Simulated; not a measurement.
# K3Hg: a trial structure relaxed, part 2 of 3

Where does K3Hg go from the start given, anti-AlF3 type (R-3c, No. 167)?

DFT PBE, scalar-relativistic, plane waves, PAW. Earlier steps stand in the parts before.

### Step 3. Rough relaxation on the coarse mesh

File input.yaml:

```yaml
crystal:
  lattice:
    - [4.1079544736, 2.371728621, 6.9132101607]
    - [-4.1079544736, 2.371728621, 6.9132101607]
    - [0.0, -4.7434572422, 6.9132101607]
  atoms:
    - { symbol: K, position: [0.1775, 0.3225, 0.75] }
    - { symbol: K, position: [0.75, 0.1775, 0.3225] }
    - { symbol: K, position: [0.3225, 0.75, 0.1775] }
    - { symbol: K, position: [0.8225, 0.6775, 0.25] }
    - { symbol: K, position: [0.25, 0.8225, 0.6775] }
    - { symbol: K, position: [0.6775, 0.25, 0.8225] }
    - { symbol: Hg, position: [0.5, 0.5, 0.5] }
    - { symbol: Hg, position: [0.0, 0.0, 0.0] }
basis:
  ecutwfc: 420
kpoints:
  mp_grid: { grid: [3, 3, 3] }
hamiltonian:
  xc: pbe
scf:
  occupations: { method: gaussian, width: 0.1 }
  lower_state_search: "off"
output:
  forces: true
  stress: true
  eigenvalues: true
relax:
  adjacent_minimum: "off"
  f_tol: 0.04
  max_steps: 70
  cell: { stress_tol: 0.4 }
```

Run with:

```bash
dft run input.yaml --threads 1 --pin off --max-ram 2560MiB --backend cpu --events-out ev --progress --plain --runs-dir out
```

Standard output:

```text
Warning: RAYON_NUM_THREADS=1 ignored (pool sized by the plan → 1); use --threads N
Engine: dft, x86_64-unknown-linux-gnu
Pseudopotentials: kind: paw
Pseudopotential: K, paw, valence charge 9, recommended cutoff 420 eV (normal), K.paw
Pseudopotential: Hg, paw, valence charge 20, recommended cutoff 420 eV (normal), Hg.paw
Functional definition: PBE
  parameter kappa = 0.804
  parameter beta = 0.06672455060314922
  exchange = pbe_x(kappa = kappa, mu = beta*pi^2/3)
  correlation = pbe_c(beta = beta)
Crystal: 8 atoms, lattice volume = 404.130 Å³
Basis set: ecut = 420 eV, 7913 PW (Γ), exchange–correlation on 120×120×120 points (8 copies of the dense FFT grid, shifted against one another)
Bands: 57, of which v1, the nominal top of the filled ones, is band 47 counted from 1 (46 counted from 0)
Symmetry: 12 space group operations
Space group: R-3c (ITA 167), of the structure as read, at distance tolerance 7.4e-5 Å
k-points: 6 of 27
Non-local potential: K, projectors of the file, l = 0: 3, l = 1: 2, l = 2: 2
Non-local potential: Hg, projectors of the file, l = 0: 3, l = 1: 2, l = 2: 2, l = 3: 1
PAW form: soft (Blöchl's): semilocal exchange-correlation on the pseudo side does not see the compensation charge
PAW one-centre angular grid: K, 110 points (default); XC on 64 Gauss nodes
PAW one-centre angular grid: Hg, 590 points (default); XC on 64 Gauss nodes
Initial density: superposition of atomic densities (neutral atoms: chi_scale 0, normalization atom), corrected by the library's trained network
Initial wavefunctions: pseudopotential atomic-orbital guess
Functional: x = pbe(κ = 0.804, μ = 0.2195149727645171), c = pbe(β = 0.06672455060314922)
SCF iter   1: F=—  HF=-36851.857599 eV  |F-HF|=—  |Δ(HF+E_count)|=         —  Δρ=1.86e-3  dr2=3.36e-2  ethr=1.77e-3  ⟨swp⟩=10.5  Hψ=1517  notcnv=0
preconditioner: auto → LDOS  [metal: Δε(μ)=0.085 eV  Ē_g=12.584 eV  σ=0.100 eV  W_gap=0.45  n_scr=58 (ndim 8)  ℏωp=15.0 eV  f_vac=0.135  D(μ)=5.26/eV (n_scr^D=26)  β→1.0]
SCF iter   2: F=—  HF=-36851.865889 eV  |F-HF|=—  |Δ(HF+E_count)|=   8.29e-3  Δρ=6.79e-4  dr2=1.85e-3  ethr=3.58e-5  ⟨swp⟩=2.7  Hψ=624  notcnv=0
SCF iter   3: F=—  HF=-36851.866207 eV  |F-HF|=—  |Δ(HF+E_count)|=   3.18e-4  Δρ=3.36e-4  dr2=4.72e-4  ethr=1.97e-6  ⟨swp⟩=2.0  Hψ=564  notcnv=0
SCF iter   4: F=—  HF=-36851.866136 eV  |F-HF|=—  |Δ(HF+E_count)|=   7.09e-5  Δρ=1.46e-4  dr2=8.61e-5  ethr=5.02e-7  ⟨swp⟩=2.0  Hψ=600  notcnv=0
SCF iter   5: F=—  HF=-36851.866182 eV  |F-HF|=—  |Δ(HF+E_count)|=   4.59e-5  Δρ=4.43e-5  dr2=8.55e-6  ethr=9.16e-8  ⟨swp⟩=2.0  Hψ=599  notcnv=0
SCF iter   6: F=—  HF=-36851.866183 eV  |F-HF|=—  |Δ(HF+E_count)|=   1.03e-6  Δρ=1.21e-5  dr2=1.15e-6  ethr=9.09e-9  ⟨swp⟩=2.0  Hψ=528  notcnv=0
SCF iter   7: F=—  HF=-36851.866183 eV  |F-HF|=—  |Δ(HF+E_count)|=   2.46e-7  Δρ=4.92e-6  dr2=1.74e-7  ethr=1.23e-9  ⟨swp⟩=2.2  Hψ=492  notcnv=0
SCF iter   8: F=-36851.866183 eV  HF=-36851.866183 eV  |F-HF|=2.87e-9  |Δ(HF+E_count)|=   1.94e-8  Δρ=9.70e-7  dr2=6.52e-9  ethr=1.06e-10  ⟨swp⟩=11.0  Hψ=1409  notcnv=0
SCF 1 converged in 8 iterations: F = -36851.866183 eV  dr2 = 6.52e-9
relax step   1: F+E_penalty+E_count = -36851.86618342 eV  Δ(F+E_penalty+E_count) = +0.000e0 eV  max|allowed force component| = 4.497e-1 eV/Å  Δτ_max = 0.0000 Å  P = +4.253 GPa  Ω = 404.130 Å³  (8 SCF iters, dr2 threshold 1.00e-7 eV, accepted)
Crystal: 8 atoms, lattice volume = 460.120 Å³
Basis set: ecut = 420 eV, 9007 PW (Γ), exchange–correlation on 120×120×120 points (8 copies of the dense FFT grid, shifted against one another)
Initial density: handed on by an earlier stage of this run
Initial wavefunctions: those handed on with the density
iter 1 solved again at ethr=2.50e-4 eV; its pass at ethr=3.10e-3 eV (dr2=2.35e-1 eV) is discarded
SCF iter   1: F=—  HF=-36853.372914 eV  |F-HF|=—  |Δ(HF+E_count)|=         —  Δρ=5.98e-3  dr2=2.57e-1  ethr=2.50e-4  ⟨swp⟩=1.0  Hψ=1648  notcnv=0
preconditioner: auto → LDOS  [metal: Δε(μ)=0.070 eV  Ē_g=7.604 eV  σ=0.100 eV  W_gap=0.38  n_scr=64 (ndim 8)  ℏωp=9.5 eV  f_vac=0.126  D(μ)=5.93/eV (n_scr^D=26)  β→1.0]
SCF iter   2: F=—  HF=-36853.348577 eV  |F-HF|=—  |Δ(HF+E_count)|=   2.43e-2  Δρ=7.09e-3  dr2=2.15e-1  ethr=2.50e-4  ⟨swp⟩=3.0  Hψ=695  notcnv=0
SCF iter   3: F=—  HF=-36853.279743 eV  |F-HF|=—  |Δ(HF+E_count)|=   6.88e-2  Δρ=6.91e-4  dr2=4.48e-3  ethr=2.29e-4  ⟨swp⟩=2.0  Hψ=690  notcnv=0  defer=2
SCF iter   4: F=—  HF=-36853.279235 eV  |F-HF|=—  |Δ(HF+E_count)|=   5.09e-4  Δρ=4.21e-4  dr2=7.33e-4  ethr=4.76e-6  ⟨swp⟩=2.0  Hψ=448  notcnv=0  defer=2
SCF iter   5: F=—  HF=-36853.279338 eV  |F-HF|=—  |Δ(HF+E_count)|=   1.03e-4  Δρ=1.21e-4  dr2=6.17e-5  ethr=7.79e-7  ⟨swp⟩=2.0  Hψ=539  notcnv=0  defer=2
SCF iter   6: F=—  HF=-36853.279450 eV  |F-HF|=—  |Δ(HF+E_count)|=   1.12e-4  Δρ=2.13e-5  dr2=2.11e-6  ethr=6.57e-8  ⟨swp⟩=2.0  Hψ=530  notcnv=0  defer=2
SCF iter   7: F=-36853.279452 eV  HF=-36853.279452 eV  |F-HF|=1.29e-7  |Δ(HF+E_count)|=   2.03e-6  Δρ=5.58e-6  dr2=1.46e-7  ethr=8.51e-10  ⟨swp⟩=10.7  Hψ=1381  notcnv=0
SCF 2 converged in 7 iterations: F = -36853.279452 eV  dr2 = 1.46e-7
relax step   2: F+E_penalty+E_count = -36853.27945222 eV  Δ(F+E_penalty+E_count) = -1.413e0 eV  max|allowed force component| = 3.126e-1 eV/Å  Δτ_max = 0.1693 Å  P = +1.818 GPa  Ω = 460.120 Å³  energy of the carried Pulay correction = -2.264e-3 eV  (7 SCF iters, dr2 threshold 8.00e-7 eV, accepted)
Crystal: 8 atoms, lattice volume = 493.539 Å³
Basis set: ecut = 420 eV, 9649 PW (Γ), exchange–correlation on 120×120×120 points (8 copies of the dense FFT grid, shifted against one another)
iter 1 solved again at ethr=2.00e-4 eV; its pass at ethr=3.10e-3 eV (dr2=1.88e-1 eV) is discarded
SCF iter   1: F=—  HF=-36853.943962 eV  |F-HF|=—  |Δ(HF+E_count)|=         —  Δρ=5.53e-3  dr2=1.97e-1  ethr=2.00e-4  ⟨swp⟩=1.0  Hψ=1644  notcnv=0
preconditioner: auto → LDOS  [metal: Δε(μ)=0.069 eV  Ē_g=7.268 eV  σ=0.100 eV  W_gap=0.38  n_scr=64 (ndim 8)  ℏωp=9.2 eV  f_vac=0.103  D(μ)=7.07/eV (n_scr^D=26)  β→1.0]
SCF iter   2: F=—  HF=-36853.931526 eV  |F-HF|=—  |Δ(HF+E_count)|=   1.24e-2  Δρ=6.05e-3  dr2=1.65e-1  ethr=2.00e-4  ⟨swp⟩=2.0  Hψ=636  notcnv=0
SCF iter   3: F=—  HF=-36853.871416 eV  |F-HF|=—  |Δ(HF+E_count)|=   6.01e-2  Δρ=4.74e-4  dr2=1.48e-3  ethr=1.75e-4  ⟨swp⟩=2.0  Hψ=594  notcnv=0
SCF iter   4: F=—  HF=-36853.871440 eV  |F-HF|=—  |Δ(HF+E_count)|=   2.38e-5  Δρ=2.82e-4  dr2=4.29e-4  ethr=1.58e-6  ⟨swp⟩=2.0  Hψ=598  notcnv=0
SCF iter   5: F=—  HF=-36853.871493 eV  |F-HF|=—  |Δ(HF+E_count)|=   5.34e-5  Δρ=6.08e-5  dr2=3.13e-5  ethr=4.57e-7  ⟨swp⟩=3.0  Hψ=624  notcnv=0
SCF iter   6: F=—  HF=-36853.871530 eV  |F-HF|=—  |Δ(HF+E_count)|=   3.67e-5  Δρ=1.32e-5  dr2=1.66e-6  ethr=3.33e-8  ⟨swp⟩=2.0  Hψ=528  notcnv=0
SCF iter   7: F=-36853.871530 eV  HF=-36853.871530 eV  |F-HF|=1.63e-8  |Δ(HF+E_count)|=   2.82e-7  Δρ=4.53e-6  dr2=2.16e-7  ethr=8.51e-10  ⟨swp⟩=10.5  Hψ=1256  notcnv=0
SCF 3 converged in 7 iterations: F = -36853.871530 eV  dr2 = 2.16e-7
relax step   3: F+E_penalty+E_count = -36853.87153001 eV  Δ(F+E_penalty+E_count) = -5.921e-1 eV  max|allowed force component| = 2.194e-1 eV/Å  Δτ_max = 0.1960 Å  P = +0.736 GPa  Ω = 493.539 Å³  energy of the carried Pulay correction = -3.482e-3 eV  (7 SCF iters, dr2 threshold 8.00e-7 eV, accepted)
[... 12 lines left out ...]
relax step   4: F+E_penalty+E_count = -36854.14832020 eV  Δ(F+E_penalty+E_count) = -2.768e-1 eV  max|allowed force component| = 1.408e-1 eV/Å  Δτ_max = 0.1964 Å  P = +0.177 GPa  Ω = 509.603 Å³  energy of the carried Pulay correction = -4.036e-3 eV  (7 SCF iters, dr2 threshold 8.00e-7 eV, accepted)
[... 13 lines left out ...]
relax step   5: F+E_penalty+E_count = -36854.28682737 eV  Δ(F+E_penalty+E_count) = -1.385e-1 eV  max|allowed force component| = 6.417e-2 eV/Å  Δτ_max = 0.1949 Å  P = -0.092 GPa  Ω = 509.910 Å³  energy of the carried Pulay correction = -4.046e-3 eV  (8 SCF iters, dr2 threshold 8.00e-7 eV, accepted)
[... 13 lines left out ...]
relax step   6: F+E_penalty+E_count = -36854.33140240 eV  Δ(F+E_penalty+E_count) = -4.458e-2 eV  max|allowed force component| = 3.683e-2 eV/Å  Δτ_max = 0.1957 Å  P = -0.161 GPa  Ω = 496.841 Å³  energy of the carried Pulay correction = -3.597e-3 eV  (8 SCF iters, dr2 threshold 2.57e-7 eV, accepted)
[... 14 lines left out ...]
relax step   7: F+E_penalty+E_count = -36854.34147732 eV  Δ(F+E_penalty+E_count) = -1.007e-2 eV  max|allowed force component| = 1.029e-2 eV/Å  Δτ_max = 0.0364 Å  P = -0.101 GPa  Ω = 493.992 Å³  energy of the carried Pulay correction = -3.498e-3 eV  (8 SCF iters, accepted)
[... 12 lines left out ...]
relax step   8: F+E_penalty+E_count = -36854.35260014 eV  Δ(F+E_penalty+E_count) = -1.112e-2 eV  max|allowed force component| = 8.604e-3 eV/Å  Δτ_max = 0.0169 Å  P = +0.024 GPa  Ω = 483.720 Å³  energy of the carried Pulay correction = -3.133e-3 eV  (7 SCF iters, accepted)
Basis set: ecut = 420 eV, 9475 PW (Γ), exchange–correlation on 128×128×128 points (8 copies of the dense FFT grid, shifted against one another)
Initial wavefunctions: pseudopotential atomic-orbital guess (no wavefunctions were taken with the density)
iter 1 solved again at ethr=7.24e-6 eV; its pass at ethr=3.10e-3 eV (dr2=6.81e-3 eV) is discarded
SCF iter   1: F=—  HF=-36854.339823 eV  |F-HF|=—  |Δ(HF+E_count)|=         —  Δρ=3.42e-4  dr2=4.28e-5  ethr=7.24e-6  ⟨swp⟩=2.8  Hψ=2126  notcnv=0
eigensolver tolerance schedule: the retry pair's looser diagonalisation over-reported the residual by 158.05 of it (diagonalisation noise at 0.59 of the residual, at the tolerance the schedule requests for it); recorded, not acted on — ethr = c·dr2/N_el stays at c = 1.0e-1
preconditioner: auto → Resta (q_TF=auto, 2.076 Å⁻¹)  ε∞=2.7  [insulator: Δε(μ)=0.137 eV  Ē_g=7.009 eV  σ=0.100 eV  W_gap=0.62  n_scr=70 (ndim 8)  ℏωp=9.2 eV  f_vac=0.000  D(μ)=5.93/eV (n_scr^D=26)  ε∞_Penn≈2.7]
SCF iter   2: F=—  HF=-36854.354262 eV  |F-HF|=—  |Δ(HF+E_count)|=   1.44e-2  Δρ=1.72e-4  dr2=5.88e-6  ethr=4.55e-8  ⟨swp⟩=3.2  Hψ=723  notcnv=0
SCF iter   3: F=—  HF=-36854.358293 eV  |F-HF|=—  |Δ(HF+E_count)|=   4.03e-3  Δρ=7.37e-5  dr2=2.16e-6  ethr=6.26e-9  ⟨swp⟩=3.2  Hψ=582  notcnv=0
SCF iter   4: F=—  HF=-36854.359076 eV  |F-HF|=—  |Δ(HF+E_count)|=   7.83e-4  Δρ=8.97e-6  dr2=3.89e-7  ethr=2.30e-9  ⟨swp⟩=2.8  Hψ=537  notcnv=0
SCF iter   5: F=—  HF=-36854.359082 eV  |F-HF|=—  |Δ(HF+E_count)|=   5.47e-6  Δρ=1.70e-6  dr2=4.95e-8  ethr=4.14e-10  ⟨swp⟩=2.0  Hψ=461  notcnv=0
SCF iter   6: F=-36854.359082 eV  HF=-36854.359082 eV  |F-HF|=7.28e-11  |Δ(HF+E_count)|=   3.22e-8  Δρ=5.23e-7  dr2=4.03e-9  ethr=5.45e-12  ⟨swp⟩=6.3  Hψ=1500  notcnv=0
SCF 9 converged in 6 iterations: F = -36854.359082 eV  dr2 = 4.03e-9
relax step   9: F+E_penalty+E_count = -36854.35908164 eV  Δ(F+E_penalty+E_count) = -6.482e-3 eV  max|allowed force component| = 8.532e-3 eV/Å  Δτ_max = 0.0000 Å  P = +0.049 GPa  Ω = 483.720 Å³  stress off target by 1.82e-1 GPa  SCF on the basis re-selected at this cell (its energy is not comparable with the rows above)  (6 SCF iters)
basis re-selected at this cell: Δ(F+E_penalty+E_count) = -6.482e-3 eV, ΔP = +0.025 GPa vs the last step (what re-selecting the basis moved, of the pressure what is left beyond the Pulay correction that the steps carried, after the strain that the cell walked since its last selection, with what the two solves' SCF thresholds leave and, on support functions, any second-order correction that the steps lacked; it is no measure of the basis error at this ecutwfc). The dense FFT grid was sized anew with the basis: this SCF ran on 64×64×64 points, the steps before it on 60×60×60, so part of this shift can come from that change (see relax.cell in the input reference). This SCF's stress stands 1.82e-1 GPa from its target on what of the cell is left free (relax.cell.stress_tol is 4.00e-1 GPa) and its largest allowed force component is 8.53e-3 eV/Å (relax.f_tol is 4.00e-2 eV/Å): within both
SCF converged after 6 iterations
Free energy (F): -36854.359082 eV
Harris-Foulkes:  -36854.359082 eV  (|F-HF|=7.28e-11)
Internal energy: -36854.329647 eV  (E = F + TS)
E sigma→0 (E₀):  -36854.344364 eV
Entropy (-TS):   -0.029435 eV (-3.679 meV/atom)
Fermi energy:    3.003534 eV
--- Per-component energies (eV) ---
  E_band       = -2053.372555
  E_kinetic    = 2725.795545
  E_local      = -13763.789356  (includes V_loc(G=0)·N_el)
  E_nonlocal   = 220.819296
  E_hartree    = 5664.911085
  E_xc         = -1245.415383
  E_vxc        = -1505.094275  (∫ρ·V_xc dr)
  E_paw        = -24581.415481  (= ΣΔE_a)
  E_vpaw       = -1060.931921  (= ΣTr[D̂ρ^β])
  E_aug_tail   = 0.001841  (compensation charges beyond the density's cutoff)
  E_ewald      = -5875.237195
  E_smearing   = -0.029435  (= −TS)
  E_closure    = -0.000000  (closes the sum)
  Σ components = -36854.359082   (vs F -36854.359082, Δ=0.00e0)
--- Forces (eV/Å), atoms counted from 1 ---
  atom   1  K     -0.00853213    -0.00000000     0.00000000
  atom   2  K      0.00426607    -0.00738904    -0.00000000
  atom   3  K      0.00426607     0.00738904     0.00000000
  atom   4  K      0.00853213     0.00000000    -0.00000000
  atom   5  K     -0.00426607     0.00738904     0.00000000
  atom   6  K     -0.00426607    -0.00738904    -0.00000000
  atom   7  Hg    -0.00000000     0.00000000     0.00000000
  atom   8  Hg     0.00000000     0.00000000    -0.00000000
  max |Σ_I F_I| component: 5.20e-18 eV/Å
--- Stress (GPa, compression-positive) ---
       -0.017662       0.000000      -0.000000
        0.000000      -0.017662      -0.000000
       -0.000000      -0.000000       0.182041
  P = ⅓ Tr σ = 0.0489 GPa (0.489 kbar)
--- Band table (eV; the first three rows and the last of 6) ---
  k-point 0: bands = ["-112.4752", "-112.4752", "-60.9142", "-60.9142", "-60.9142", "-60.9142", "-60.8990", "-60.8990", "-28.9186", "-28.9157", "-28.9155", "-28.9155", "-28.9152", "-28.9152", "-12.4458", "-12.4316", "-12.4315", "-12.4315", "-12.4257", "-12.4220", "-12.4220", "-12.4109", "-12.4013", "-12.4013", "-12.4009", "-12.4009", "-12.3992", "-12.3903", "-12.3903", "-12.3849", "-12.3833", "-12.3833", "-4.3605", "-4.3605", "-4.3355", "-4.3355", "-4.3123", "-4.3123", "-4.3099", "-4.3099", "-4.2969", "-4.2961", "-1.9217", "-1.4755", "2.3712", "2.7247", "3.1242", "3.1242", "3.6444", "3.6444", "3.8245", "3.8537", "3.9234", "4.1862", "4.1862", "5.0350", "5.0350"]
  k-point 1: bands = ["-112.4752", "-112.4752", "-60.9142", "-60.9142", "-60.9142", "-60.9142", "-60.8990", "-60.8990", "-28.9178", "-28.9163", "-28.9156", "-28.9155", "-28.9153", "-28.9152", "-12.4389", "-12.4377", "-12.4362", "-12.4309", "-12.4240", "-12.4148", "-12.4112", "-12.4071", "-12.4060", "-12.4029", "-12.4004", "-12.3987", "-12.3985", "-12.3960", "-12.3920", "-12.3893", "-12.3867", "-12.3855", "-4.3541", "-4.3537", "-4.3412", "-4.3411", "-4.3124", "-4.3123", "-4.3113", "-4.3111", "-4.2967", "-4.2963", "-1.7961", "-1.5733", "2.1588", "2.4894", "2.9036", "3.0430", "3.2838", "3.3612", "3.9069", "4.3333", "4.4648", "4.6977", "5.0524", "5.3086", "5.4012"]
  k-point 2: bands = ["-112.4752", "-112.4752", "-60.9142", "-60.9142", "-60.9142", "-60.9142", "-60.8990", "-60.8990", "-28.9176", "-28.9160", "-28.9159", "-28.9158", "-28.9154", "-28.9151", "-12.4371", "-12.4351", "-12.4313", "-12.4283", "-12.4252", "-12.4192", "-12.4109", "-12.4081", "-12.4062", "-12.4053", "-12.4026", "-12.3985", "-12.3979", "-12.3942", "-12.3930", "-12.3912", "-12.3865", "-12.3864", "-4.3601", "-4.3482", "-4.3471", "-4.3359", "-4.3145", "-4.3136", "-4.3099", "-4.3084", "-4.2967", "-4.2963", "-1.7864", "-1.5671", "1.9174", "2.5131", "2.6248", "3.2333", "3.5854", "3.7503", "3.8961", "3.9838", "4.7728", "4.8703", "5.0218", "5.1499", "5.3410"]
  k-point 5: bands = ["-112.4752", "-112.4752", "-60.9142", "-60.9142", "-60.9142", "-60.9142", "-60.8990", "-60.8990", "-28.9169", "-28.9167", "-28.9161", "-28.9158", "-28.9152", "-28.9151", "-12.4374", "-12.4310", "-12.4265", "-12.4256", "-12.4209", "-12.4193", "-12.4166", "-12.4103", "-12.4100", "-12.4076", "-12.4023", "-12.3990", "-12.3961", "-12.3959", "-12.3916", "-12.3904", "-12.3888", "-12.3878", "-4.3535", "-4.3534", "-4.3420", "-4.3418", "-4.3142", "-4.3140", "-4.3095", "-4.3093", "-4.2965", "-4.2965", "-1.6777", "-1.6731", "1.9711", "2.2047", "2.7086", "3.1338", "3.6906", "3.8195", "4.1058", "4.2169", "4.5411", "4.8157", "5.0640", "5.4855", "5.4880"]
--- Relaxed structure (8 steps of the walk, 8 accepted, 1 SCFs on fresh bases) ---
  F+E_penalty+E_count = -36854.35908164 eV   max|allowed force component| = 8.532e-3 eV/Å   (the final SCF, on the basis selected at the relaxed cell)
  cell:  # Å, volume = 483.7196 Å³
    - [4.240963528831592, 2.4485214349568705, 7.7637941426264385]
    - [-4.240963528831592, 2.4485214349568705, 7.7637941426264385]
    - [-3.547834788169335e-34, -4.897042870026043, 7.76379414259102]
  atoms:
    - { symbol: K, position: [0.06807208164188916, 0.43192791835811073, 0.7500000000000001] }
    - { symbol: K, position: [0.7500000000000002, 0.06807208164188921, 0.4319279183581108] }
    - { symbol: K, position: [0.43192791835811073, 0.75, 0.0680720816418891] }
    - { symbol: K, position: [0.9319279183581106, 0.5680720816418893, 0.2499999999999999] }
    - { symbol: K, position: [0.24999999999999978, 0.9319279183581107, 0.5680720816418892] }
    - { symbol: K, position: [0.5680720816418894, 0.24999999999999994, 0.931927918358111] }
    - { symbol: Hg, position: [0.49999999999999994, 0.49999999999999994, 0.5] }
    - { symbol: Hg, position: [-1.3795734869321925e-18, -1.48514448870182e-18, 2.8647179756500547e-18] }
```

It took 48 s on 1 thread of Intel Xeon 6975P-C (Granite Rapids), shared host; peak memory 0.76 GiB.

The steps of the relaxation:

| step | E - E(step 1) (eV/cell) | largest force component (eV/Å) | pressure (GPa) | volume (Å³) |
| --- | --- | --- | --- | --- |
| 1 | 0.0000 | 0.4497 | 4.25 | 404.13 |
| 2 | -1.4133 | 0.3126 | 1.82 | 460.12 |
| 3 | -2.0053 | 0.2194 | 0.74 | 493.54 |
| 4 | -2.2821 | 0.1408 | 0.18 | 509.60 |
| 5 | -2.4206 | 0.0642 | -0.09 | 509.91 |
| 6 | -2.4652 | 0.0368 | -0.16 | 496.84 |
| 7 | -2.4753 | 0.0103 | -0.10 | 493.99 |
| 8 | -2.4864 | 0.0086 | 0.02 | 483.72 |
| 9 | -2.4929 | 0.0085 | 0.05 | 483.72 |

Step 1 is the start. Step 9 repeats the geometry before it on a plane-wave basis chosen anew for that cell, so its energy need not be comparable with the rows above.

Lengths and angles in the start's conventional setting:

|  | before | after | change |
| --- | --- | --- | --- |
| a (Å) | 8.216 | 8.482 | +3.2 % |
| b (Å) | 8.216 | 8.482 | +3.2 % |
| c (Å) | 20.740 | 23.291 | +12.3 % |
| volume (Å³/atom) | 50.52 | 60.46 | +19.7 % |
| shortest distance (Å) | 2.994 | 3.485 | +16.4 % |
| space group (0.01 Å) | R-3c | R-3c | same |

The run keeps the 12 symmetry operations of the start, so it could not have lowered the symmetry.

(Continued in part 3 of 3.)
